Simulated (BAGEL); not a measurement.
# doublet AlSiH5SO+ at 5 levels

Wanted: a comparison of 5 runs (UHF/STO-3G, UHF/3-21G, ROHF/6-31G*, ROHF/cc-pVDZ, UHF/cc-pVDZ) of doublet AlSiH5SO+. 

The calculation is run with BAGEL 1.2.2.

2 further runs of the same task are left out: 2 that didn't finish.

### Step 1. The system as given

AlSiH5SO+ has 9 atoms, charge +1, and is taken as a doublet. As SMILES of the parent species, `O[SiH]([AlH2])S`. The coordinates come from a PBE0-D4/def2-TZVP relaxation. This is one conformer, not always the lowest. That shape belongs to the parent species and isn't relaxed for this state.

Bond lengths: O1–Si2 1.648 Å, Si2–Al3 2.399 Å, Si2–S4 2.325 Å, O1–H5 0.959 Å, Si2–H6 1.485 Å, Al3–H7 1.583 Å, Al3–H8 1.588 Å, S4–H9 1.345 Å. Some angles: O1–Si2–Al3 129.3°, O1–Si2–S4 110.0°, Al3–Si2–S4 63.7°, O1–Si2–H6 105.2°, Al3–Si2–H6 125.5°, S4–Si2–H6 99.2°, Si2–O1–H5 116.0°, Si2–Al3–H7 117.6°, Si2–Al3–H8 115.8°, Si2–S4–H9 93.3°.

### Step 2. The energy at UHF/STO-3G (density fitting with qzvpp-jkfit) (run 1)

File input.json:

```json
{ "bagel" : [

{
  "title" : "molecule",
  "basis" : "sto-3g",
  "df_basis" : "qzvpp-jkfit",
  "angstrom" : true,
  "geometry" : [
    { "atom" : "O", "xyz" : [   -1.475600,   -1.269400,    1.021900 ] },
    { "atom" : "Si", "xyz" : [   -1.055800,   -0.073100,   -0.030800 ] },
    { "atom" : "Al", "xyz" : [    0.910000,    1.301600,   -0.062400 ] },
    { "atom" : "S", "xyz" : [    0.680600,   -0.789900,   -1.400300 ] },
    { "atom" : "H", "xyz" : [   -1.019800,   -1.266100,    1.865700 ] },
    { "atom" : "H", "xyz" : [   -2.149400,   -0.036300,   -1.034900 ] },
    { "atom" : "H", "xyz" : [    0.913000,    2.556400,   -1.026800 ] },
    { "atom" : "H", "xyz" : [    1.991000,    0.986700,    1.057000 ] },
    { "atom" : "H", "xyz" : [    1.294300,   -1.456200,   -0.406600 ] }
  ]
},
{ "title" : "uhf", "charge" : 1, "nopen" : 1 },
{ "title" : "print", "file" : "orbitals.molden", "orbitals" : true }

]}
```

On the command line:

```
$ BAGEL_NUM_THREADS=1 BAGEL input.json > input.out
```

Output:

```text
* using 1 threads per process

  ===============================================================
  ===============================================================

  *** Geometry ***

  { "atom" : "O", "xyz" : [     -2.788480,     -2.398818,      1.931111 ] },
  { "atom" : "Si", "xyz" : [     -1.995173,     -0.138139,     -0.058204 ] },
  { "atom" : "Al", "xyz" : [      1.719651,      2.459668,     -0.117919 ] },
  { "atom" : "S", "xyz" : [      1.286148,     -1.492695,     -2.646183 ] },
  { "atom" : "H", "xyz" : [     -1.927143,     -2.392582,      3.525662 ] },
  { "atom" : "H", "xyz" : [     -4.061777,     -0.068597,     -1.955678 ] },
  { "atom" : "H", "xyz" : [      1.725320,      4.830896,     -1.940371 ] },
  { "atom" : "H", "xyz" : [      3.762445,      1.864593,      1.997441 ] },
  { "atom" : "H", "xyz" : [      2.445873,     -2.751819,     -0.768363 ] },

  Number of auxiliary basis functions:      551

  Since a DF basis is specified, we compute 2- and 3-index integrals:
    o Being stored without compression. Storage requirement is 0.006 GB

  Number of basis functions:       37
  Number of electrons      :       56

    * METHOD: MOLECULE                             0.26

  *** Open-shell HF ***

  === Nuclear Repulsion ===
   264.4731937594

      * DIIS with orbital gradients will be used.

  === UHF iteration (sto-3g) ===
      0       -994.22614382          0.02951798           0.09
      1       -994.33953010          0.01217017           0.09
      2       -994.35648274          0.00473169           0.09
      3       -994.35983823          0.00109723           0.09
      4       -994.36110782          0.00070624           0.09
      5       -994.36172788          0.00047269           0.09
[... 15 lines of this table left out ...]
     21       -994.36226986          0.00000002           0.09
     22       -994.36226986          0.00000001           0.09
    * SCF iteration converged.

    * S^2 (UHF) is 0.7843

    * Permanent dipole moment:
           (   -0.238081,    -0.392766,    -0.608970) a.u.

    * METHOD: UHF                                  2.15

    * METHOD: PRINT                                0.00

  ===============================================================
```

Wall time 2.6 s (1 thread of Arm Neoverse V1, shared host); peak memory 0.084 GiB.

### Step 3. The energy at UHF/3-21G (density fitting with qzvpp-jkfit) (run 2)

File input.json:

```json
{ "bagel": [

{
  "title": "molecule",
  "basis": "3-21g",
  "df_basis": "qzvpp-jkfit",
  "angstrom": true,
  "geometry": [
    { "atom": "O", "xyz": [   -1.475600,   -1.269400,    1.021900 ] },
    { "atom": "Si", "xyz": [   -1.055800,   -0.073100,   -0.030800 ] },
    { "atom": "Al", "xyz": [    0.910000,    1.301600,   -0.062400 ] },
    { "atom": "S", "xyz": [    0.680600,   -0.789900,   -1.400300 ] },
    { "atom": "H", "xyz": [   -1.019800,   -1.266100,    1.865700 ] },
    { "atom": "H", "xyz": [   -2.149400,   -0.036300,   -1.034900 ] },
    { "atom": "H", "xyz": [    0.913000,    2.556400,   -1.026800 ] },
    { "atom": "H", "xyz": [    1.991000,    0.986700,    1.057000 ] },
    { "atom": "H", "xyz": [    1.294300,   -1.456200,   -0.406600 ] }
  ]
},
{ "title": "uhf", "charge": 1, "nopen": 1 },
{ "title": "print", "file": "orbitals.molden", "orbitals": true }

]}
```

On the command line:

```
$ BAGEL_NUM_THREADS=1 BAGEL input.json > input.out
```

Output:

```text
* using 1 threads per process

  ===============================================================
  ===============================================================

  *** Geometry ***

  { "atom" : "O", "xyz" : [     -2.788480,     -2.398818,      1.931111 ] },
  { "atom" : "Si", "xyz" : [     -1.995173,     -0.138139,     -0.058204 ] },
  { "atom" : "Al", "xyz" : [      1.719651,      2.459668,     -0.117919 ] },
  { "atom" : "S", "xyz" : [      1.286148,     -1.492695,     -2.646183 ] },
  { "atom" : "H", "xyz" : [     -1.927143,     -2.392582,      3.525662 ] },
  { "atom" : "H", "xyz" : [     -4.061777,     -0.068597,     -1.955678 ] },
  { "atom" : "H", "xyz" : [      1.725320,      4.830896,     -1.940371 ] },
  { "atom" : "H", "xyz" : [      3.762445,      1.864593,      1.997441 ] },
  { "atom" : "H", "xyz" : [      2.445873,     -2.751819,     -0.768363 ] },

  Number of auxiliary basis functions:      551

  Since a DF basis is specified, we compute 2- and 3-index integrals:
    o Being stored without compression. Storage requirement is 0.015 GB

  Number of basis functions:       58
  Number of electrons      :       56

    * METHOD: MOLECULE                             0.26

  *** Open-shell HF ***

  === Nuclear Repulsion ===
   264.4731937594

      * DIIS with orbital gradients will be used.

  === UHF iteration (3-21g) ===
      0      -1000.43852015          0.04063005           0.15
      1      -1000.54743925          0.02835291           0.15
      2      -1000.57588120          0.02040128           0.15
      3      -1000.59887286          0.00113320           0.14
      4      -1000.59966671          0.00065818           0.14
      5      -1000.60003417          0.00046167           0.14
[... 17 lines of this table left out ...]
     23      -1000.60063920          0.00000001           0.15
     24      -1000.60063920          0.00000001           0.14
    * SCF iteration converged.

    * S^2 (UHF) is 0.7741

    * Permanent dipole moment:
           (   -0.217337,    -0.704508,    -1.056752) a.u.

    * METHOD: UHF                                  3.79

    * METHOD: PRINT                                0.01

  ===============================================================
```

It took 4.5 s on 1 thread of Arm Neoverse V1, shared host; peak memory 0.1 GiB.

Runs 3 to 4 aren't shown in full; the table further down has their settings and results.

### Step 4. A single-point energy at UHF/cc-pVDZ (density fitting with qzvpp-jkfit) (run 5)

File calc.json:

```json
{ "bagel": [

{
  "title": "molecule",
  "basis": "cc-pvdz.json",
  "df_basis": "qzvpp-jkfit",
  "angstrom": "true",
  "geometry": [
    { "atom": "O", "xyz": [   -1.475600,   -1.269400,    1.021900 ] },
    { "atom": "Si", "xyz": [   -1.055800,   -0.073100,   -0.030800 ] },
    { "atom": "Al", "xyz": [    0.910000,    1.301600,   -0.062400 ] },
    { "atom": "S", "xyz": [    0.680600,   -0.789900,   -1.400300 ] },
    { "atom": "H", "xyz": [   -1.019800,   -1.266100,    1.865700 ] },
    { "atom": "H", "xyz": [   -2.149400,   -0.036300,   -1.034900 ] },
    { "atom": "H", "xyz": [    0.913000,    2.556400,   -1.026800 ] },
    { "atom": "H", "xyz": [    1.991000,    0.986700,    1.057000 ] },
    { "atom": "H", "xyz": [    1.294300,   -1.456200,   -0.406600 ] }
  ]
},
{
  "title": "uhf",
  "charge": 1,
  "nopen": 1
},
{
  "title": "print",
  "file": "orbitals.molden",
  "orbitals": "true"
}

]}
```

The basis set cc-pVDZ is read from a file made from the Basis Set Exchange's data (not shown).

On the command line:

```
$ BAGEL_NUM_THREADS=1 BAGEL calc.json > calc.out
```

Output:

```text
* using 1 threads per process

  ===============================================================
  ===============================================================

  *** Geometry ***

  { "atom" : "O", "xyz" : [     -2.788480,     -2.398818,      1.931111 ] },
  { "atom" : "Si", "xyz" : [     -1.995173,     -0.138139,     -0.058204 ] },
  { "atom" : "Al", "xyz" : [      1.719651,      2.459668,     -0.117919 ] },
  { "atom" : "S", "xyz" : [      1.286148,     -1.492695,     -2.646183 ] },
  { "atom" : "H", "xyz" : [     -1.927143,     -2.392582,      3.525662 ] },
  { "atom" : "H", "xyz" : [     -4.061777,     -0.068597,     -1.955678 ] },
  { "atom" : "H", "xyz" : [      1.725320,      4.830896,     -1.940371 ] },
  { "atom" : "H", "xyz" : [      3.762445,      1.864593,      1.997441 ] },
  { "atom" : "H", "xyz" : [      2.445873,     -2.751819,     -0.768363 ] },

  Number of auxiliary basis functions:      551

  Since a DF basis is specified, we compute 2- and 3-index integrals:
    o Being stored without compression. Storage requirement is 0.038 GB

  Number of basis functions:       93
  Number of electrons      :       56

    * METHOD: MOLECULE                             0.35

  *** Open-shell HF ***

  === Nuclear Repulsion ===
   264.4731937594

      * DIIS with orbital gradients will be used.

  === UHF iteration (cc-pvdz.json) ===
      0      -1005.67281040          0.02765699           0.26
      1      -1005.79736608          0.02260154           0.26
      2      -1005.85052883          0.01500656           0.26
      3      -1005.90183380          0.00128431           0.26
      4      -1005.90289207          0.00034681           0.25
      5      -1005.90303419          0.00015562           0.26
[... 16 lines of this table left out ...]
     22      -1005.90312308          0.00000001           0.25
     23      -1005.90312308          0.00000001           0.25
    * SCF iteration converged.

    * S^2 (UHF) is 0.7729

    * Permanent dipole moment:
           (   -0.045454,    -0.394821,    -0.725810) a.u.

    * METHOD: UHF                                  6.37

    * METHOD: PRINT                                0.02

  ===============================================================
```

Run time: 6.9 s. Hardware: 1 thread of Arm Neoverse V1, shared host; peak memory 0.15 GiB.

### Step 5. Overview of the runs

| run | level | energy (Eh) | ⟨S²⟩ | wall time |
| --- | --- | --- | --- | --- |
| 1 | UHF/STO-3G (density fitting with qzvpp-jkfit) | -994.362270 | 0.784 | 2.6 s |
| 2 | UHF/3-21G (density fitting with qzvpp-jkfit) | -1000.600639 | 0.774 | 4.5 s |
| 3 | ROHF/6-31G* (density fitting with qzvpp-jkfit, spherical functions) | -1005.830152 | 0.750 | 5.4 s |
| 4 | ROHF/cc-pVDZ (density fitting with qzvpp-jkfit) | -1005.899135 | 0.750 | 6 s |
| 5 | UHF/cc-pVDZ (density fitting with qzvpp-jkfit) | -1005.903123 | 0.773 | 6.9 s |

### Step 6. Results

| quantity | value |
| --- | --- |
| run 5: total energy | -1005.90312 Eh |
| run 5: ⟨S²⟩ | 0.773 |

In run 1 the basis is minimal, so the values are rough. All runs together took 25 s, the longest 6.9 s.
